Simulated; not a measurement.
# Cs4Ti: what a guessed cell relaxes into, part 2 of 4

Aim: relax a trial structure of Cs4Ti and see where it ends.

DFT PBE, scalar-relativistic, plane waves, PAW. The steps go on from the part before.

## 3. Coarse relaxation

input.yaml reads:

```yaml
crystal:
  lattice:
    - [6.34780704, 0.0, 0.0]
    - [0.0, 6.34780704, 0.0]
    - [0.0, 0.0, 6.34780704]
  atoms:
    - { symbol: Cs, position: [0.0, 0.5, 0.5] }
    - { symbol: Cs, position: [0.5, 0.0, 0.5] }
    - { symbol: Cs, position: [0.5, 0.5, 0.0] }
    - { symbol: Cs, position: [0.0, 0.0, 0.0] }
    - { symbol: Ti, position: [0.5, 0.5, 0.5] }
basis:
  ecutwfc: 420
kpoints:
  mp_grid: { grid: [4, 4, 4] }
hamiltonian:
  xc: pbe
scf:
  occupations: { method: gaussian, width: 0.1 }
  lower_state_search: "off"
output:
  forces: true
  stress: true
  eigenvalues: true
relax:
  adjacent_minimum: "off"
  f_tol: 0.04
  max_steps: 70
  cell: { stress_tol: 0.4 }
```

Launch:

```
$ dft run input.yaml --threads 1 --pin off --max-ram 2560MiB --backend cpu --events-out ev --progress --plain --runs-dir out
```

What it wrote:

```text
Warning: RAYON_NUM_THREADS=1 ignored (pool sized by the plan → 1); use --threads N
Engine: dft, aarch64-unknown-linux-gnu
Pseudopotentials: kind: paw
Pseudopotential: Cs, paw, valence charge 9, recommended cutoff 420 eV (normal), Cs.paw
Pseudopotential: Ti, paw, valence charge 12, recommended cutoff 420 eV (normal), Ti.paw
Functional definition: PBE
  parameter kappa = 0.804
  parameter beta = 0.06672455060314922
  exchange = pbe_x(kappa = kappa, mu = beta*pi^2/3)
  correlation = pbe_c(beta = beta)
Crystal: 5 atoms, lattice volume = 255.783 Å³
Basis set: ecut = 420 eV, 4945 PW (Γ), exchange–correlation on 90×90×90 points (8 copies of the dense FFT grid, shifted against one another)
Bands: 29, of which v1, the nominal top of the filled ones, is band 24 counted from 1 (23 counted from 0)
Symmetry: 48 space group operations
Space group: Pm-3m (ITA 221), of the structure as read, at distance tolerance 6.3e-5 Å
k-points: 10 of 64
Non-local potential: Cs, projectors of the file, l = 0: 3, l = 1: 2, l = 2: 2, l = 3: 2
Non-local potential: Ti, projectors of the file, l = 0: 3, l = 1: 2, l = 2: 3, l = 3: 1
PAW form: soft (Blöchl's): semilocal exchange-correlation on the pseudo side does not see the compensation charge
PAW one-centre angular grid: Cs, 194 points (default); XC on 64 Gauss nodes
PAW one-centre angular grid: Ti, 590 points (default); XC on 64 Gauss nodes
Initial density: superposition of atomic densities (neutral atoms: chi_scale 0, normalization atom), corrected by the library's trained network
Initial wavefunctions: pseudopotential atomic-orbital guess
Functional: x = pbe(κ = 0.804, μ = 0.2195149727645171), c = pbe(β = 0.06672455060314922)
SCF iter   1: F=—  HF=-25177.429602 eV  |F-HF|=—  |Δ(HF+E_count)|=         —  Δρ=3.69e-2  dr2=1.12e1  ethr=1.77e-3  ⟨swp⟩=7.4  Hψ=1480  notcnv=0
preconditioner: auto → Kerker (q_TF=auto, 2.064 Å⁻¹)  [metal: Δε(μ)=0.047 eV  Ē_g=8.524 eV  σ=0.100 eV  W_gap=0.25  n_scr=32 (ndim 8)  ℏωp=13.1 eV  f_vac=0.000  D(μ)=8.04/eV (n_scr^D=56)]
SCF iter   2: F=—  HF=-25176.813903 eV  |F-HF|=—  |Δ(HF+E_count)|=   6.16e-1  Δρ=1.04e-2  dr2=2.37e-1  ethr=1.77e-3  ⟨swp⟩=9.5  Hψ=2402  notcnv=0
automatic band count: the SCF goes on with 34 bands, as 29 were too few: the levels above may hold too much charge
SCF iter   3: F=—  HF=-25176.802473 eV  |F-HF|=—  |Δ(HF+E_count)|=   1.14e-2  Δρ=3.97e-3  dr2=2.65e-2  ethr=4.93e-4  ⟨swp⟩=2.3  Hψ=499  notcnv=0  defer=10
SCF iter   4: F=—  HF=-25176.806545 eV  |F-HF|=—  |Δ(HF+E_count)|=   4.07e-3  Δρ=1.23e-3  dr2=5.19e-3  ethr=5.53e-5  ⟨swp⟩=2.0  Hψ=407  notcnv=0  defer=10
SCF iter   5: F=—  HF=-25176.806665 eV  |F-HF|=—  |Δ(HF+E_count)|=   1.20e-4  Δρ=2.30e-4  dr2=3.39e-4  ethr=1.08e-5  ⟨swp⟩=1.8  Hψ=350  notcnv=0  defer=10
SCF iter   6: F=—  HF=-25176.806787 eV  |F-HF|=—  |Δ(HF+E_count)|=   1.22e-4  Δρ=8.33e-5  dr2=4.33e-5  ethr=7.07e-7  ⟨swp⟩=2.2  Hψ=510  notcnv=0  defer=10
SCF iter   7: F=—  HF=-25176.806825 eV  |F-HF|=—  |Δ(HF+E_count)|=   3.74e-5  Δρ=2.97e-5  dr2=4.36e-6  ethr=9.01e-8  ⟨swp⟩=2.0  Hψ=520  notcnv=0  defer=13
SCF iter   8: F=—  HF=-25176.806825 eV  |F-HF|=—  |Δ(HF+E_count)|=   5.61e-7  Δρ=1.55e-5  dr2=1.09e-6  ethr=9.08e-9  ⟨swp⟩=2.2  Hψ=468  notcnv=0  defer=14
SCF iter   9: F=-25176.806825 eV  HF=-25176.806825 eV  |F-HF|=3.69e-8  |Δ(HF+E_count)|=   1.13e-7  Δρ=3.32e-6  dr2=8.65e-8  ethr=2.08e-10  ⟨swp⟩=8.7  Hψ=1544  notcnv=0
SCF 1 converged in 9 iterations: F = -25176.806825 eV  dr2 = 8.65e-8
relax step   1: F+E_penalty+E_count = -25176.80682520 eV  Δ(F+E_penalty+E_count) = +0.000e0 eV  max|allowed force component| = 6.910e-29 eV/Å  Δτ_max = 0.0000 Å  P = +2.650 GPa  Ω = 255.783 Å³  (9 SCF iters, dr2 threshold 1.00e-7 eV, accepted)
Crystal: 5 atoms, lattice volume = 275.852 Å³
Basis set: ecut = 420 eV, 5449 PW (Γ), exchange–correlation on 90×90×90 points (8 copies of the dense FFT grid, shifted against one another)
Bands: 34, of which v1, the nominal top of the filled ones, is band 24 counted from 1 (23 counted from 0)
Initial density: handed on by an earlier stage of this run
Initial wavefunctions: those handed on with the density
iter 1 solved again at ethr=1.48e-3 eV; its pass at ethr=3.10e-3 eV (dr2=7.10e-1 eV) is discarded
SCF iter   1: F=—  HF=-25177.139791 eV  |F-HF|=—  |Δ(HF+E_count)|=         —  Δρ=8.72e-3  dr2=7.04e-1  ethr=1.48e-3  ⟨swp⟩=1.0  Hψ=1839  notcnv=0
preconditioner: auto → Kerker (q_TF=auto, 2.039 Å⁻¹)  [metal: Δε(μ)=0.010 eV  Ē_g=8.981 eV  σ=0.100 eV  W_gap=0.06  n_scr=32 (ndim 8)  ℏωp=12.6 eV  f_vac=0.000  D(μ)=14.62/eV (n_scr^D=146)]
SCF iter   2: F=—  HF=-25177.109057 eV  |F-HF|=—  |Δ(HF+E_count)|=   3.07e-2  Δρ=3.99e-3  dr2=1.65e-1  ethr=1.47e-3  ⟨swp⟩=1.0  Hψ=340  notcnv=0
SCF iter   3: F=—  HF=-25177.098046 eV  |F-HF|=—  |Δ(HF+E_count)|=   1.10e-2  Δρ=6.22e-4  dr2=1.56e-3  ethr=3.43e-4  ⟨swp⟩=1.4  Hψ=348  notcnv=0
SCF iter   4: F=—  HF=-25177.097864 eV  |F-HF|=—  |Δ(HF+E_count)|=   1.81e-4  Δρ=3.43e-4  dr2=5.72e-4  ethr=3.25e-6  ⟨swp⟩=2.1  Hψ=538  notcnv=0
SCF iter   5: F=—  HF=-25177.097851 eV  |F-HF|=—  |Δ(HF+E_count)|=   1.34e-5  Δρ=1.18e-4  dr2=9.14e-5  ethr=1.19e-6  ⟨swp⟩=1.4  Hψ=352  notcnv=0
SCF iter   6: F=—  HF=-25177.097805 eV  |F-HF|=—  |Δ(HF+E_count)|=   4.58e-5  Δρ=3.67e-5  dr2=6.79e-6  ethr=1.90e-7  ⟨swp⟩=2.0  Hψ=380  notcnv=0
SCF iter   7: F=—  HF=-25177.097805 eV  |F-HF|=—  |Δ(HF+E_count)|=   4.19e-7  Δρ=1.38e-5  dr2=8.57e-7  ethr=1.41e-8  ⟨swp⟩=2.1  Hψ=469  notcnv=0
SCF iter   8: F=-25177.097805 eV  HF=-25177.097805 eV  |F-HF|=3.88e-8  |Δ(HF+E_count)|=   8.86e-8  Δρ=3.02e-6  dr2=5.78e-8  ethr=1.04e-9  ⟨swp⟩=7.7  Hψ=1552  notcnv=0
SCF 2 converged in 8 iterations: F = -25177.097805 eV  dr2 = 5.78e-8
relax step   2: F+E_penalty+E_count = -25177.09780457 eV  Δ(F+E_penalty+E_count) = -2.910e-1 eV  max|allowed force component| = 2.038e-29 eV/Å  Δτ_max = 0.0000 Å  P = +2.029 GPa  Ω = 275.852 Å³  energy of the carried Pulay correction = -1.796e-4 eV  (8 SCF iters, dr2 threshold 5.00e-7 eV, accepted)
Crystal: 5 atoms, lattice volume = 317.092 Å³
Basis set: ecut = 420 eV, 6187 PW (Γ), exchange–correlation on 90×90×90 points (8 copies of the dense FFT grid, shifted against one another)
SCF iter   1: F=—  HF=-25177.615351 eV  |F-HF|=—  |Δ(HF+E_count)|=         —  Δρ=1.43e-2  dr2=2.14e0  ethr=3.10e-3  ⟨swp⟩=7.7  Hψ=1521  notcnv=0
preconditioner: auto → Kerker (q_TF=auto, 1.992 Å⁻¹)  [metal: Δε(μ)=0.041 eV  Ē_g=8.917 eV  σ=0.100 eV  W_gap=0.23  n_scr=32 (ndim 8)  ℏωp=11.8 eV  f_vac=0.000  D(μ)=18.76/eV (n_scr^D=178)]
SCF iter   2: F=—  HF=-25177.532331 eV  |F-HF|=—  |Δ(HF+E_count)|=   8.30e-2  Δρ=6.07e-3  dr2=4.69e-1  ethr=3.10e-3  ⟨swp⟩=1.0  Hψ=420  notcnv=0
SCF iter   3: F=—  HF=-25177.504967 eV  |F-HF|=—  |Δ(HF+E_count)|=   2.74e-2  Δρ=1.47e-3  dr2=9.96e-3  ethr=9.77e-4  ⟨swp⟩=1.7  Hψ=333  notcnv=2  defer=1
SCF iter   4: F=—  HF=-25177.504658 eV  |F-HF|=—  |Δ(HF+E_count)|=   3.09e-4  Δρ=2.85e-4  dr2=1.32e-3  ethr=2.08e-5  ⟨swp⟩=2.0  Hψ=382  notcnv=0  defer=1
SCF iter   5: F=—  HF=-25177.504609 eV  |F-HF|=—  |Δ(HF+E_count)|=   4.91e-5  Δρ=1.25e-4  dr2=1.82e-4  ethr=2.75e-6  ⟨swp⟩=2.4  Hψ=484  notcnv=0  defer=1
SCF iter   6: F=—  HF=-25177.504327 eV  |F-HF|=—  |Δ(HF+E_count)|=   2.82e-4  Δρ=5.76e-5  dr2=2.71e-5  ethr=3.79e-7  ⟨swp⟩=2.4  Hψ=478  notcnv=0  defer=13
SCF iter   7: F=—  HF=-25177.504327 eV  |F-HF|=—  |Δ(HF+E_count)|=   3.83e-7  Δρ=3.80e-5  dr2=1.05e-5  ethr=5.65e-8  ⟨swp⟩=2.1  Hψ=412  notcnv=0  defer=14
SCF iter   8: F=—  HF=-25177.504327 eV  |F-HF|=—  |Δ(HF+E_count)|=   3.12e-7  Δρ=1.23e-5  dr2=1.27e-6  ethr=2.18e-8  ⟨swp⟩=1.4  Hψ=328  notcnv=0  defer=14
SCF iter   9: F=-25177.504327 eV  HF=-25177.504327 eV  |F-HF|=9.14e-9  |Δ(HF+E_count)|=   4.95e-9  Δρ=1.50e-6  dr2=1.59e-8  ethr=1.04e-9  ⟨swp⟩=11.0  Hψ=1521  notcnv=0
SCF 3 converged in 9 iterations: F = -25177.504327 eV  dr2 = 1.59e-8
relax step   3: F+E_penalty+E_count = -25177.50432720 eV  Δ(F+E_penalty+E_count) = -4.065e-1 eV  max|allowed force component| = 3.384e-29 eV/Å  Δτ_max = 0.0000 Å  P = +1.204 GPa  Ω = 317.092 Å³  energy of the carried Pulay correction = -5.093e-4 eV  (9 SCF iters, dr2 threshold 5.00e-7 eV, accepted)
Crystal: 5 atoms, lattice volume = 363.256 Å³
Basis set: ecut = 420 eV, 7123 PW (Γ), exchange–correlation on 90×90×90 points (8 copies of the dense FFT grid, shifted against one another)
iter 1 solved again at ethr=2.04e-3 eV; its pass at ethr=3.10e-3 eV (dr2=9.81e-1 eV) is discarded
SCF iter   1: F=—  HF=-25177.809690 eV  |F-HF|=—  |Δ(HF+E_count)|=         —  Δρ=8.96e-3  dr2=9.73e-1  ethr=2.04e-3  ⟨swp⟩=1.0  Hψ=1992  notcnv=0
preconditioner: auto → Kerker (q_TF=auto, 1.947 Å⁻¹)  [metal: Δε(μ)=0.031 eV  Ē_g=8.828 eV  σ=0.100 eV  W_gap=0.17  n_scr=32 (ndim 8)  ℏωp=11.0 eV  f_vac=0.000  D(μ)=25.74/eV (n_scr^D=256)]
SCF iter   2: F=—  HF=-25177.774253 eV  |F-HF|=—  |Δ(HF+E_count)|=   3.54e-2  Δρ=4.27e-3  dr2=2.71e-1  ethr=2.03e-3  ⟨swp⟩=1.0  Hψ=340  notcnv=0
SCF iter   3: F=—  HF=-25177.757149 eV  |F-HF|=—  |Δ(HF+E_count)|=   1.71e-2  Δρ=6.93e-4  dr2=5.74e-3  ethr=5.64e-4  ⟨swp⟩=1.3  Hψ=344  notcnv=0
SCF iter   4: F=—  HF=-25177.756965 eV  |F-HF|=—  |Δ(HF+E_count)|=   1.85e-4  Δρ=2.89e-4  dr2=9.91e-4  ethr=1.20e-5  ⟨swp⟩=2.0  Hψ=470  notcnv=0
SCF iter   5: F=—  HF=-25177.756948 eV  |F-HF|=—  |Δ(HF+E_count)|=   1.70e-5  Δρ=9.26e-5  dr2=8.98e-5  ethr=2.06e-6  ⟨swp⟩=2.0  Hψ=442  notcnv=0
SCF iter   6: F=—  HF=-25177.756632 eV  |F-HF|=—  |Δ(HF+E_count)|=   3.16e-4  Δρ=4.43e-5  dr2=1.39e-5  ethr=1.87e-7  ⟨swp⟩=2.0  Hψ=450  notcnv=0
SCF iter   7: F=-25177.756633 eV  HF=-25177.756633 eV  |F-HF|=9.43e-8  |Δ(HF+E_count)|=   1.35e-6  Δρ=6.98e-6  dr2=1.62e-7  ethr=1.04e-9  ⟨swp⟩=7.7  Hψ=2021  notcnv=0
SCF 4 converged in 7 iterations: F = -25177.756633 eV  dr2 = 1.62e-7
relax step   4: F+E_penalty+E_count = -25177.75663339 eV  Δ(F+E_penalty+E_count) = -2.523e-1 eV  max|allowed force component| = 9.913e-30 eV/Å  Δτ_max = 0.0000 Å  P = +0.566 GPa  Ω = 363.256 Å³  energy of the carried Pulay correction = -8.271e-4 eV  (7 SCF iters, dr2 threshold 5.00e-7 eV, accepted)
Crystal: 5 atoms, lattice volume = 412.599 Å³
Basis set: ecut = 420 eV, 8121 PW (Γ), exchange–correlation on 90×90×90 points (8 copies of the dense FFT grid, shifted against one another)
iter 1 solved again at ethr=7.00e-4 eV; its pass at ethr=3.10e-3 eV (dr2=3.36e-1 eV) is discarded
SCF iter   1: F=—  HF=-25177.837933 eV  |F-HF|=—  |Δ(HF+E_count)|=         —  Δρ=4.90e-3  dr2=3.29e-1  ethr=7.00e-4  ⟨swp⟩=1.0  Hψ=1919  notcnv=0
preconditioner: auto → Kerker (q_TF=auto, 1.906 Å⁻¹)  [metal: Δε(μ)=0.020 eV  Ē_g=1.369 eV  σ=0.100 eV  W_gap=0.11  n_scr=56 (ndim 8)  ℏωp=5.2 eV  f_vac=0.000  D(μ)=33.01/eV (n_scr^D=388)]
SCF iter   2: F=—  HF=-25177.829316 eV  |F-HF|=—  |Δ(HF+E_count)|=   8.62e-3  Δρ=2.66e-3  dr2=1.17e-1  ethr=6.86e-4  ⟨swp⟩=1.0  Hψ=340  notcnv=0
SCF iter   3: F=—  HF=-25177.822707 eV  |F-HF|=—  |Δ(HF+E_count)|=   6.61e-3  Δρ=4.03e-4  dr2=3.17e-3  ethr=2.44e-4  ⟨swp⟩=1.5  Hψ=347  notcnv=0
SCF iter   4: F=—  HF=-25177.822787 eV  |F-HF|=—  |Δ(HF+E_count)|=   7.99e-5  Δρ=2.33e-4  dr2=7.65e-4  ethr=6.59e-6  ⟨swp⟩=2.0  Hψ=572  notcnv=0
SCF iter   5: F=—  HF=-25177.822785 eV  |F-HF|=—  |Δ(HF+E_count)|=   2.05e-6  Δρ=6.56e-5  dr2=4.91e-5  ethr=1.59e-6  ⟨swp⟩=2.0  Hψ=415  notcnv=0
SCF iter   6: F=—  HF=-25177.822706 eV  |F-HF|=—  |Δ(HF+E_count)|=   7.87e-5  Δρ=4.37e-5  dr2=1.41e-5  ethr=1.02e-7  ⟨swp⟩=2.0  Hψ=401  notcnv=0
SCF iter   7: F=-25177.822706 eV  HF=-25177.822706 eV  |F-HF|=4.67e-8  |Δ(HF+E_count)|=   4.74e-7  Δρ=5.37e-6  dr2=2.94e-7  ethr=1.04e-9  ⟨swp⟩=7.1  Hψ=1937  notcnv=0
SCF 5 converged in 7 iterations: F = -25177.822706 eV  dr2 = 2.94e-7
relax step   5: F+E_penalty+E_count = -25177.82270634 eV  Δ(F+E_penalty+E_count) = -6.607e-2 eV  max|allowed force component| = 1.333e-29 eV/Å  Δτ_max = 0.0000 Å  P = -0.132 GPa  Ω = 412.599 Å³  energy of the carried Pulay correction = -1.120e-3 eV  (7 SCF iters, dr2 threshold 5.00e-7 eV, accepted)
Basis set: ecut = 420 eV, 8121 PW (Γ), exchange–correlation on 100×100×100 points (8 copies of the dense FFT grid, shifted against one another)
Initial wavefunctions: pseudopotential atomic-orbital guess (no wavefunctions were taken with the density)
iter 1 solved again at ethr=4.38e-5 eV; its pass at ethr=3.10e-3 eV (dr2=2.10e-2 eV) is discarded
SCF iter   1: F=—  HF=-25177.933284 eV  |F-HF|=—  |Δ(HF+E_count)|=         —  Δρ=1.47e-3  dr2=1.03e-2  ethr=4.38e-5  ⟨swp⟩=2.3  Hψ=2386  notcnv=0
preconditioner: auto → Kerker (q_TF=auto, 1.906 Å⁻¹)  [metal: Δε(μ)=0.020 eV  Ē_g=1.393 eV  σ=0.100 eV  W_gap=0.11  n_scr=56 (ndim 8)  ℏωp=5.2 eV  f_vac=0.000  D(μ)=34.73/eV (n_scr^D=436)]
SCF iter   2: F=—  HF=-25177.934760 eV  |F-HF|=—  |Δ(HF+E_count)|=   1.48e-3  Δρ=5.06e-4  dr2=8.96e-4  ethr=2.15e-5  ⟨swp⟩=1.8  Hψ=362  notcnv=0
SCF iter   3: F=—  HF=-25177.935609 eV  |F-HF|=—  |Δ(HF+E_count)|=   8.50e-4  Δρ=8.76e-5  dr2=1.01e-5  ethr=1.87e-6  ⟨swp⟩=2.0  Hψ=578  notcnv=0
SCF iter   4: F=—  HF=-25177.935757 eV  |F-HF|=—  |Δ(HF+E_count)|=   1.47e-4  Δρ=1.42e-5  dr2=3.52e-6  ethr=2.11e-8  ⟨swp⟩=2.8  Hψ=467  notcnv=0
SCF iter   5: F=—  HF=-25177.935514 eV  |F-HF|=—  |Δ(HF+E_count)|=   2.42e-4  Δρ=5.88e-6  dr2=1.46e-7  ethr=7.34e-9  ⟨swp⟩=2.0  Hψ=357  notcnv=0
SCF iter   6: F=—  HF=-25177.935514 eV  |F-HF|=—  |Δ(HF+E_count)|=   2.82e-8  Δρ=3.16e-6  dr2=6.79e-8  ethr=3.05e-10  ⟨swp⟩=2.0  Hψ=408  notcnv=0
SCF iter   7: F=—  HF=-25177.935514 eV  |F-HF|=—  |Δ(HF+E_count)|=   1.00e-9  Δρ=7.53e-7  dr2=7.33e-9  ethr=1.42e-10  ⟨swp⟩=2.0  Hψ=392  notcnv=0
SCF iter   8: F=-25177.935514 eV  HF=-25177.935514 eV  |F-HF|=1.85e-9  |Δ(HF+E_count)|=  9.86e-10  Δρ=5.58e-7  dr2=2.39e-9  ethr=6.67e-12  ⟨swp⟩=7.0  Hψ=1317  notcnv=0
SCF 6 converged in 8 iterations: F = -25177.935514 eV  dr2 = 2.39e-9
relax step   6: F+E_penalty+E_count = -25177.93551438 eV  Δ(F+E_penalty+E_count) = -1.128e-1 eV  max|allowed force component| = 2.326e-29 eV/Å  Δτ_max = 0.0000 Å  P = +0.292 GPa  Ω = 412.599 Å³  stress off target by 2.92e-1 GPa  SCF on the basis re-selected at this cell (its energy is not comparable with the rows above)  (8 SCF iters)
basis re-selected at this cell: Δ(F+E_penalty+E_count) = -1.128e-1 eV, ΔP = +0.424 GPa vs the last step (what re-selecting the basis moved, of the pressure what is left beyond the Pulay correction that the steps carried, after the strain that the cell walked since its last selection, with what the two solves' SCF thresholds leave and, on support functions, any second-order correction that the steps lacked; it is no measure of the basis error at this ecutwfc). The dense FFT grid was sized anew with the basis: this SCF ran on 50×50×50 points, the steps before it on 45×45×45, so part of this shift can come from that change (see relax.cell in the input reference). This SCF's stress stands 2.92e-1 GPa from its target on what of the cell is left free (relax.cell.stress_tol is 4.00e-1 GPa) and its largest allowed force component is 2.33e-29 eV/Å (relax.f_tol is 4.00e-2 eV/Å): within both
SCF converged after 8 iterations
Free energy (F): -25177.935514 eV
Harris-Foulkes:  -25177.935514 eV  (|F-HF|=1.85e-9)
Internal energy: -25177.762386 eV  (E = F + TS)
E sigma→0 (E₀):  -25177.848950 eV
Entropy (-TS):   -0.173128 eV (-34.626 meV/atom)
Fermi energy:    3.139040 eV
--- Per-component energies (eV) ---
  E_band       = -602.624574
  E_kinetic    = 834.986172
  E_local      = -3271.169259  (includes V_loc(G=0)·N_el)
  E_nonlocal   = 134.616506
  E_hartree    = 1286.423671
  E_xc         = -786.713372
  E_vxc        = -617.139746  (∫ρ·V_xc dr)
  E_paw        = -21316.479907  (= ΣΔE_a)
  E_vpaw       = -256.763103  (= ΣTr[D̂ρ^β])
  E_aug_tail   = 0.000118  (compensation charges beyond the density's cutoff)
  E_ewald      = -2059.426314
  E_smearing   = -0.173128  (= −TS)
  E_closure    = -0.000000  (closes the sum)
  Σ components = -25177.935514   (vs F -25177.935514, Δ=0.00e0)
--- Forces (eV/Å), atoms counted from 1 ---
  atom   1  Cs    -0.00000000     0.00000000     0.00000000
  atom   2  Cs    -0.00000000     0.00000000     0.00000000
  atom   3  Cs     0.00000000     0.00000000     0.00000000
  atom   4  Cs    -0.00000000    -0.00000000    -0.00000000
  atom   5  Ti    -0.00000000    -0.00000000    -0.00000000
  max |Σ_I F_I| component: 2.33e-29 eV/Å
--- Stress (GPa, compression-positive) ---
        0.292198       0.000000       0.000000
        0.000000       0.292198      -0.000000
        0.000000      -0.000000       0.292198
  P = ⅓ Tr σ = 0.2922 GPa (2.922 kbar)
--- Band table (eV; the first three rows and the last of 10) ---
  k-point 0: bands = ["-54.2967", "-30.5899", "-30.5899", "-30.5899", "-20.7324", "-20.0549", "-20.0436", "-20.0436", "-7.5473", "-7.5473", "-7.5473", "-6.9804", "-6.9804", "-6.9804", "-6.8986", "-6.8986", "-6.8986", "-6.8335", "-6.8335", "-6.8335", "0.8296", "2.5801", "2.9970", "2.9970", "2.9970", "3.1771", "3.1771", "3.7177", "3.7177", "4.6288", "4.6288", "4.6288", "4.8216", "4.8216"]
  k-point 1: bands = ["-54.2967", "-30.5899", "-30.5899", "-30.5899", "-20.7323", "-20.0534", "-20.0449", "-20.0436", "-7.5456", "-7.5456", "-7.5453", "-6.9708", "-6.9708", "-6.9673", "-6.9025", "-6.9025", "-6.8999", "-6.8636", "-6.8423", "-6.8423", "1.0413", "2.6111", "3.0179", "3.0713", "3.0713", "3.2107", "3.2443", "3.6413", "3.8774", "4.4255", "4.4255", "4.6391", "4.8538", "4.9560"]
  k-point 2: bands = ["-54.2967", "-30.5899", "-30.5899", "-30.5899", "-20.7323", "-20.0512", "-20.0470", "-20.0436", "-7.5438", "-7.5438", "-7.5433", "-6.9584", "-6.9584", "-6.9276", "-6.9200", "-6.9082", "-6.9082", "-6.9012", "-6.8519", "-6.8519", "1.3408", "2.4132", "3.0397", "3.1601", "3.1601", "3.2355", "3.5577", "3.6111", "4.1255", "4.2618", "4.2618", "4.4902", "4.8993", "5.0476"]
  k-point 9: bands = ["-54.2967", "-30.5899", "-30.5899", "-30.5899", "-20.7323", "-20.0470", "-20.0470", "-20.0470", "-7.5526", "-7.5526", "-7.5526", "-7.0659", "-6.9631", "-6.9631", "-6.9631", "-6.8515", "-6.8515", "-6.8515", "-6.8427", "-6.8427", "2.5292", "2.9264", "2.9264", "2.9264", "3.2942", "3.2942", "3.2942", "3.3171", "3.6836", "3.6836", "4.4872", "4.4872", "4.4872", "5.1295"]
--- Relaxed structure (5 steps of the walk, 5 accepted, 1 SCFs on fresh bases) ---
  F+E_penalty+E_count = -25177.93551438 eV   max|allowed force component| = 2.326e-29 eV/Å   (the final SCF, on the basis selected at the relaxed cell)
  cell:  # Å, volume = 412.5989 Å³
    - [7.444622457999097, 4.686429531342273e-33, 3.59506922952284e-33]
    - [6.740754805355325e-33, 7.444622457999097, -7.703719777548943e-34]
    - [2.5679065925163142e-33, -7.703719777548943e-34, 7.444622457999097]
  atoms:
    - { symbol: Cs, position: [1.2034899713586207e-34, 0.5, 0.5] }
    - { symbol: Cs, position: [0.5, 1.921538609723933e-35, 0.5] }
    - { symbol: Cs, position: [0.5, 0.5, -2.123805831803865e-35] }
    - { symbol: Cs, position: [2.821627747965284e-34, 2.427206664919407e-35, 6.472551106451398e-35] }
    - { symbol: Ti, position: [0.5, 0.5, 0.5] }
```

It took 37 s on 1 thread of Arm Neoverse V2, shared host; peak memory 0.58 GiB.

Relaxation path:

```
step  energy from step 1 (eV/cell)  largest force component (eV/Å)  pressure (GPa)  volume (Å³)
   1                        0.0000                          0.0000            2.65       255.78
   2                       -0.2910                          0.0000            2.03       275.85
   3                       -0.6975                          0.0000            1.20       317.09
   4                       -0.9498                          0.0000            0.57       363.26
   5                       -1.0159                          0.0000           -0.13       412.60
   6                       -1.1287                          0.0000            0.29       412.60
```

Step 1 is the start. Step 6 repeats the geometry before it on a plane-wave basis chosen anew for that cell, so its energy need not be comparable with the rows above.

|  | before | after | change |
| --- | --- | --- | --- |
| a (Å) | 6.348 | 7.445 | +17.3 % |
| b (Å) | 6.348 | 7.445 | +17.3 % |
| c (Å) | 6.348 | 7.445 | +17.3 % |
| volume (Å³/atom) | 51.16 | 82.52 | +61.3 % |
| shortest distance (Å) | 3.174 | 3.722 | +17.3 % |
| space group (0.01 Å) | Pm-3m | Pm-3m | same |

Forces and stress were held to the start's 48 operations: a distortion of lower symmetry was not tested.

(Part 2 of 4 ends here.)
